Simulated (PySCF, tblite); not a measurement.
# C6H18BN3: changes of charge

Wanted: changes of charge for C6H18BN3 (`CN(C)B(N(C)C)N(C)C`).

Computed with tblite 0.8.0 and PySCF 2.14.0 and routines of our own; the level stands in each step. Atoms count from 0.

### Step 1. The system as given

28 atoms, charge 0, multiplicity 1; geometry from: start built from the parent or by distance geometry.

### Step 2. Optimising the geometry with GFN2-xTB

The job: settings as JSON, then the geometry in Å.

```
{"job": {"kind": "relax", "xc": "GFN2-xTB", "basis": "xTB"}, "charge": 0, "multiplicity": 1}
C      2.333100    -0.169200     0.874100
N      1.419700    -0.774600    -0.133900
C      1.958800    -0.624300    -1.474600
B     -0.061000    -0.372400     0.008700
N     -0.554600     1.073700     0.174200
C     -0.084400     1.961700    -0.912900
C     -0.320000     1.662900     1.482200
N     -1.090600    -1.506100    -0.036900
C     -1.874200    -1.576800     1.199900
C     -1.999400    -1.317400    -1.190300
H      2.493800     0.903000     0.638500
H      3.286900    -0.695400     0.879900
H      1.882400    -0.259600     1.919500
H      1.248700    -1.064400    -2.227000
H      2.103700     0.467100    -1.728900
H      2.902100    -1.151800    -1.558500
H     -0.225200     1.501900    -1.898300
H     -0.663200     2.895400    -0.895700
H      0.996600     2.226300    -0.760400
H      0.740200     1.987100     1.636600
H     -0.982200     2.557400     1.629500
H     -0.588300     0.939400     2.295100
H     -2.571200    -2.417800     1.191400
H     -2.488600    -0.653500     1.351000
H     -1.210000    -1.718100     2.077200
H     -2.721800    -2.167500    -1.268700
H     -2.570300    -0.362000    -1.108900
H     -1.402700    -1.290300    -2.134600
```

Started as:

```
OMP_NUM_THREADS=1 python redox_run.py task.json out
```

The driver reads the jobs from task.json and runs them one after another.

Output:

```text
step      E/eV     max force
  0    -870.99192    1.543
  1    -871.19407    0.943
  2    -871.31458    0.626
  3    -871.35853    0.438
  4    -871.40181    0.360
  5    -871.43085    0.449
  6    -871.47347    0.502
  7    -871.49320    0.313
  8    -871.50247    0.179
  9    -871.50921    0.188
 10    -871.52011    0.226
 11    -871.53653    0.283
 12    -871.56098    0.383
 13    -871.59261    0.420
 14    -871.62899    0.464
 15    -871.66662    0.424
 16    -871.70129    0.366
 17    -871.72528    0.274
 18    -871.73893    0.181
 19    -871.74667    0.185
 20    -871.75414    0.169
 21    -871.76536    0.292
 22    -871.78198    0.442
 23    -871.80538    0.506
 24    -871.83646    0.470
 25    -871.87583    0.486
 26    -871.90607    0.536
 27    -871.96002    0.512
 28    -872.02666    0.752
 29    -872.08426    0.696
 30    -872.13509    0.551
 31    -872.17709    0.472
 32    -872.21049    0.317
 33    -872.23166    0.645
 34    -872.26689    0.420
 35    -872.32486    0.452
 36    -872.39957    0.441
 37    -872.44519    0.488
 38    -872.46980    0.453
 39    -872.49785    0.319
 40    -872.53053    0.275
 41    -872.54377    0.233
 42    -872.55737    0.222
 43    -872.56776    0.222
 44    -872.58045    0.228
 45    -872.59905    0.281
 46    -872.60988    0.246
 47    -872.61894    0.233
 48    -872.62902    0.240
 49    -872.63954    0.221
 50    -872.64761    0.146
 51    -872.65160    0.141
 52    -872.65639    0.140
 53    -872.66179    0.164
 54    -872.66837    0.217
 55    -872.67420    0.193
 56    -872.67935    0.142
 57    -872.68510    0.164
 58    -872.69241    0.159
 59    -872.69950    0.165
 60    -872.70439    0.146
 61    -872.70771    0.114
 62    -872.71036    0.129
 63    -872.71302    0.100
 64    -872.71536    0.086
 65    -872.71743    0.087
 66    -872.71936    0.106
 67    -872.72222    0.108
 68    -872.72440    0.086
 69    -872.72580    0.068
 70    -872.72685    0.074
 71    -872.72818    0.086
 72    -872.72963    0.084
 73    -872.73090    0.072
 74    -872.73198    0.072
 75    -872.73335    0.102
 76    -872.73548    0.135
 77    -872.73838    0.121
 78    -872.74123    0.117
 79    -872.74356    0.109
 80    -872.74563    0.116
 81    -872.74797    0.156
 82    -872.74993    0.101
 83    -872.75117    0.058
 84    -872.75184    0.054
 85    -872.75258    0.058
 86    -872.75338    0.069
 87    -872.75418    0.064
 88    -872.75491    0.052
 89    -872.75577    0.071
 90    -872.75678    0.069
 91    -872.75780    0.062
 92    -872.75859    0.057
 93    -872.75927    0.047
 94    -872.76003    0.063
 95    -872.76104    0.068
 96    -872.76193    0.053
 97    -872.76252    0.042
 98    -872.76289    0.038
 99    -872.76325    0.034
100    -872.76356    0.035
101    -872.76382    0.031
102    -872.76404    0.030
103    -872.76431    0.034
104    -872.76470    0.050
105    -872.76525    0.061
106    -872.76589    0.064
107    -872.76646    0.049
108    -872.76689    0.036
109    -872.76722    0.037
110    -872.76752    0.039
111    -872.76782    0.039
112    -872.76814    0.034
113    -872.76845    0.030
114    -872.76875    0.030
115    -872.76910    0.036
116    -872.76953    0.039
117    -872.77001    0.042
118    -872.77041    0.053
119    -872.77076    0.055
120    -872.77117    0.054
121    -872.77182    0.070
122    -872.77279    0.093
123    -872.77395    0.088
124    -872.77501    0.056
125    -872.77592    0.068
126    -872.77683    0.070
127    -872.77794    0.089
128    -872.77886    0.095
129    -872.78000    0.068
130    -872.78098    0.061
131    -872.78239    0.077
132    -872.78366    0.091
133    -872.78560    0.101
134    -872.78796    0.094
135    -872.78945    0.114
136    -872.78775    0.214
137    -872.79250    0.089
138    -872.79365    0.085
139    -872.79523    0.071
140    -872.79758    0.067
141    -872.79880    0.082
142    -872.80102    0.088
143    -872.80224    0.094
144    -872.80354    0.087
145    -872.80508    0.083
146    -872.80834    0.125
147    -872.81235    0.125
148    -872.81835    0.141
149    -872.82346    0.154
150    -872.82771    0.235
151    -872.83311    0.198
152    -872.83872    0.160
153    -872.84478    0.173
154    -872.84766    0.140
155    -872.84988    0.106
156    -872.85363    0.138
157    -872.85720    0.121
158    -872.86118    0.103
159    -872.86456    0.115
160    -872.86812    0.122
161    -872.87344    0.170
162    -872.87934    0.283
163    -872.88425    0.201
164    -872.89067    0.169
165    -872.89611    0.177
166    -872.90361    0.190
167    -872.91438    0.234
168    -872.92305    0.194
169    -872.93116    0.170
170    -872.93603    0.206
171    -872.94287    0.193
172    -872.94993    0.163
173    -872.96102    0.213
174    -872.96775    0.173
175    -872.97923    0.247
176    -872.98613    0.241
177    -872.99562    0.255
178    -873.00557    0.216
179    -873.01613    0.414
180    -873.02660    0.224
181    -873.03667    0.175
182    -873.04275    0.230
183    -873.04907    0.159
184    -873.05497    0.182
185    -873.06165    0.201
186    -873.06544    0.167
187    -873.06930    0.110
188    -873.07260    0.112
189    -873.07494    0.105
190    -873.07718    0.099
191    -873.07955    0.076
192    -873.08189    0.096
193    -873.08430    0.115
194    -873.08709    0.121
195    -873.09065    0.136
196    -873.09473    0.176
197    -873.09907    0.158
198    -873.10432    0.142
199    -873.10971    0.124
200    -873.11505    0.129
201    -873.12065    0.141
202    -873.12601    0.153
203    -873.13141    0.133
204    -873.13653    0.148
205    -873.14044    0.128
206    -873.14351    0.121
207    -873.14530    0.071
208    -873.14633    0.055
209    -873.14706    0.076
210    -873.14781    0.056
211    -873.14850    0.073
212    -873.14923    0.059
213    -873.14997    0.054
214    -873.15082    0.054
215    -873.15177    0.057
216    -873.15289    0.066
217    -873.15401    0.070
218    -873.15496    0.059
219    -873.15574    0.061
220    -873.15643    0.057
221    -873.15701    0.060
222    -873.15737    0.052
223    -873.15763    0.034
224    -873.15782    0.030
225    -873.15800    0.035
226    -873.15823    0.035
227    -873.15851    0.034
228    -873.15882    0.030
229    -873.15912    0.028
230    -873.15941    0.037
231    -873.15973    0.038
232    -873.16011    0.037
233    -873.16048    0.036
234    -873.16080    0.035
235    -873.16109    0.044
236    -873.16138    0.049
237    -873.16168    0.042
238    -873.16193    0.028
239    -873.16210    0.019
240    -873.16223    0.020
241    -873.16234    0.016
242    -873.16242    0.014
243    -873.16246    0.009
```

Relaxation path: (not every step is listed)

```
step  energy from step 0 (eV)  largest force (eV/Å)
   0                   0.0000                1.5431
   1                  -0.2021                0.9431
   2                  -0.3227                0.6257
   3                  -0.3666                0.4381
   4                  -0.4099                0.3600
   5                  -0.4389                0.4487
   6                  -0.4815                0.5016
   7                  -0.5013                0.3127
   8                  -0.5105                0.1788
  31                  -1.1852                0.4720
  54                  -1.6764                0.2168
  77                  -1.7465                0.1212
 100                  -1.7716                0.0347
 123                  -1.7820                0.0880
 146                  -1.8164                0.1249
 169                  -1.9392                0.1699
 192                  -2.0900                0.0961
 215                  -2.1599                0.0569
 238                  -2.1700                0.0276
 239                  -2.1702                0.0194
 240                  -2.1703                0.0198
 241                  -2.1704                0.0162
 242                  -2.1705                0.0143
 243                  -2.1705                0.0091
```

Distances of close pairs at the start and the end, largest changes first:

```
  bond  before (Å)  after (Å)  change (Å)
 N1–B3       1.541      1.431      -0.110
 B3–N4       1.537      1.430      -0.107
 B3–N7       1.532      1.431      -0.101
C0–H12       1.142      1.085      -0.057
 C0–N1       1.489      1.441      -0.048
 N7–C9       1.480      1.441      -0.039
 N4–C5       1.480      1.441      -0.039
C2–H13       1.124      1.085      -0.039
```

The next job starts from the end point, and lists it.

### Step 3. Harmonic vibrations with GFN2-xTB

The job: settings as JSON, then the geometry in Å.

```
{"job": {"kind": "ir", "xc": "GFN2-xTB", "basis": "xTB"}, "charge": 0, "multiplicity": 1}
C      2.504903     0.140300     0.363560
N      1.330604    -0.465133    -0.212000
C      1.656966    -1.603945    -1.032932
B     -0.003005     0.006062     0.004690
N     -0.248559     1.402894     0.187586
C      0.530864     2.445487    -0.431400
C     -1.305565     1.936019     1.009399
N     -1.089545    -0.924183     0.038696
C     -0.973894    -2.276869     0.522510
C     -2.421868    -0.629489    -0.424621
H      3.181876     0.537368    -0.405390
H      3.067372    -0.604385     0.943059
H      2.216038     0.946354     1.030748
H      0.758665    -1.987417    -1.506419
H      2.365083    -1.311717    -1.820442
H      2.126185    -2.409002    -0.450904
H      1.265708     2.009853    -1.100900
H     -0.120674     3.107824    -1.017411
H      1.047018     3.067826     0.312371
H     -0.888581     2.609521     1.770412
H     -2.030433     2.513802     0.419481
H     -1.825137     1.128483     1.515453
H     -1.148905    -3.015579    -0.272085
H     -1.717621    -2.458452     1.310056
H      0.014732    -2.435882     0.941759
H     -2.714691    -1.338277    -1.211235
H     -3.163091    -0.710026     0.382477
H     -2.456244     0.373275    -0.838094
```

Output:

```text
mode    cm-1     km/mol
  1      70.3      0.81
  2      70.8      0.90
  3     141.2      0.16
  4     145.9      6.12
  5     150.6      0.88
  6     151.4      0.85
  7     214.3      1.28
  8     216.5      0.10
  9     218.0      0.36
 10     223.5      0.06
 11     240.6      0.21
 12     244.3      0.21
 13     289.1      1.41
 14     291.9      1.35
 15     299.8     13.61
 16     338.5      0.01
 17     343.7      2.27
 18     344.4      2.27
 19     472.4      0.12
 20     472.7      0.13
 21     556.6     46.87
 22     611.0      0.00
 23     932.3      0.05
 24     932.6      0.02
 25    1049.8      0.07
 26    1052.5      6.22
 27    1052.7      6.25
 28    1053.9      0.84
 29    1099.8     11.83
 30    1100.0     11.64
 31    1103.6      0.02
 32    1118.4    179.15
 33    1119.4    181.36
 34    1132.4     13.60
 35    1133.7      8.82
 36    1134.0      8.95
 37    1206.3     21.12
 38    1224.9     57.73
 39    1225.0     57.44
 40    1319.2      0.01
 41    1377.0    338.89
 42    1378.1    339.58
 43    1408.6      1.98
 44    1414.5     24.72
 45    1414.6     25.62
 46    1422.2      0.01
 47    1430.7     56.35
 48    1431.3     63.05
 49    1475.1     15.63
 50    1475.6     15.48
 51    1481.8      8.32
 52    1493.5      0.07
 53    1495.3      0.44
 54    1496.2      0.47
 55    1508.9      4.62
 56    1509.4      4.35
 57    1511.2     11.85
 58    1516.5      0.03
 59    1524.5     22.96
 60    1524.6     22.44
 61    2856.4    111.70
 62    2856.8    108.42
 63    2857.9    176.35
 64    2859.3     22.54
 65    2860.0      9.68
 66    2861.5      2.88
 67    2894.6     35.62
 68    2894.9     48.74
 69    2895.7     40.50
 70    2902.6    273.30
 71    2903.0    284.49
 72    2908.6      1.32
 73    3054.5     42.98
 74    3055.5     37.74
 75    3056.6     32.08
 76    3057.3     17.15
 77    3058.1     15.08
 78    3059.6     17.80
ZPE 647.662  H(298)-E 686.731  G(298)-E 547.658 kJ/mol  S 466.45 J/(mol K)
```

Which atoms move in the most intense modes:

```
cm⁻¹  km/mol                                   atoms
1118   179.2                                 B3 24 %
1119   181.4                                 B3 24 %
1377   338.9               B3 20 %, N1 18 %, N7 16 %
1378   339.6                        N4 22 %, B3 20 %
2856   111.7  H22 31 %, H26 24 %, H25 16 %, H23 15 %
2858   176.3  H20 28 %, H18 18 %, H19 16 %, H17 11 %
2903   273.3  H14 17 %, H11 16 %, H23 16 %, H15 12 %
2903   284.5            H17 19 %, H19 15 %, H18 13 %
```

### Step 4. Relaxing the molecule at PBE0-D3(BJ)/def2-SVP

The job, as its differences from that of step 3:

```diff
@@ -1,2 +1,2 @@
-{"job": {"kind": "ir", "xc": "GFN2-xTB", "basis": "xTB"}, "charge": 0, "multiplicity": 1}
+{"job": {"xc": "PBE0", "basis": "def2-SVP", "d3": "d3bj", "grid": 1, "kind": "geom"}, "charge": 0, "multiplicity": 1}
 C      2.504903     0.140300     0.363560
```

Output:

```text
step   0  E = -427.85278015  max force = 0.011878
step   1  E = -427.85512895  max force = 0.002763
step   2  E = -427.85519487  max force = 0.000170
step   3  E = -427.85519840  max force = 0.000205
optimisation converged
```

Wall time 2.1 min (1 thread of Intel Xeon Platinum 8488C, shared host); peak memory 1.2 GiB.

Along the way:

```
step  energy from step 0 (eV)  largest force component (eV/Å)
   0                   0.0000                          0.6108
   1                  -0.0639                          0.1421
   2                  -0.0657                          0.0087
   3                  -0.0658                          0.0105
```

Close pairs (by a distance rule), those that changed most:

```
  bond  before (Å)  after (Å)  change (Å)
C9–H27       1.085      1.098      +0.013
C5–H16       1.085      1.098      +0.012
C6–H21       1.085      1.098      +0.012
C2–H13       1.085      1.098      +0.012
C0–H12       1.085      1.098      +0.012
C8–H24       1.086      1.098      +0.012
 B3–N4       1.430      1.441      +0.011
C2–H15       1.099      1.109      +0.010
```

The final coordinates are the input of the step that follows.

```
                         at the end point                value
  point group (found at 0.08 Å tolerance)                   D3
rotational constants (GHz, main isotopes)  1.313, 1.312, 0.758
                        dipole moment (D)                 0.00
```

(Continued in part 2 of 3.)
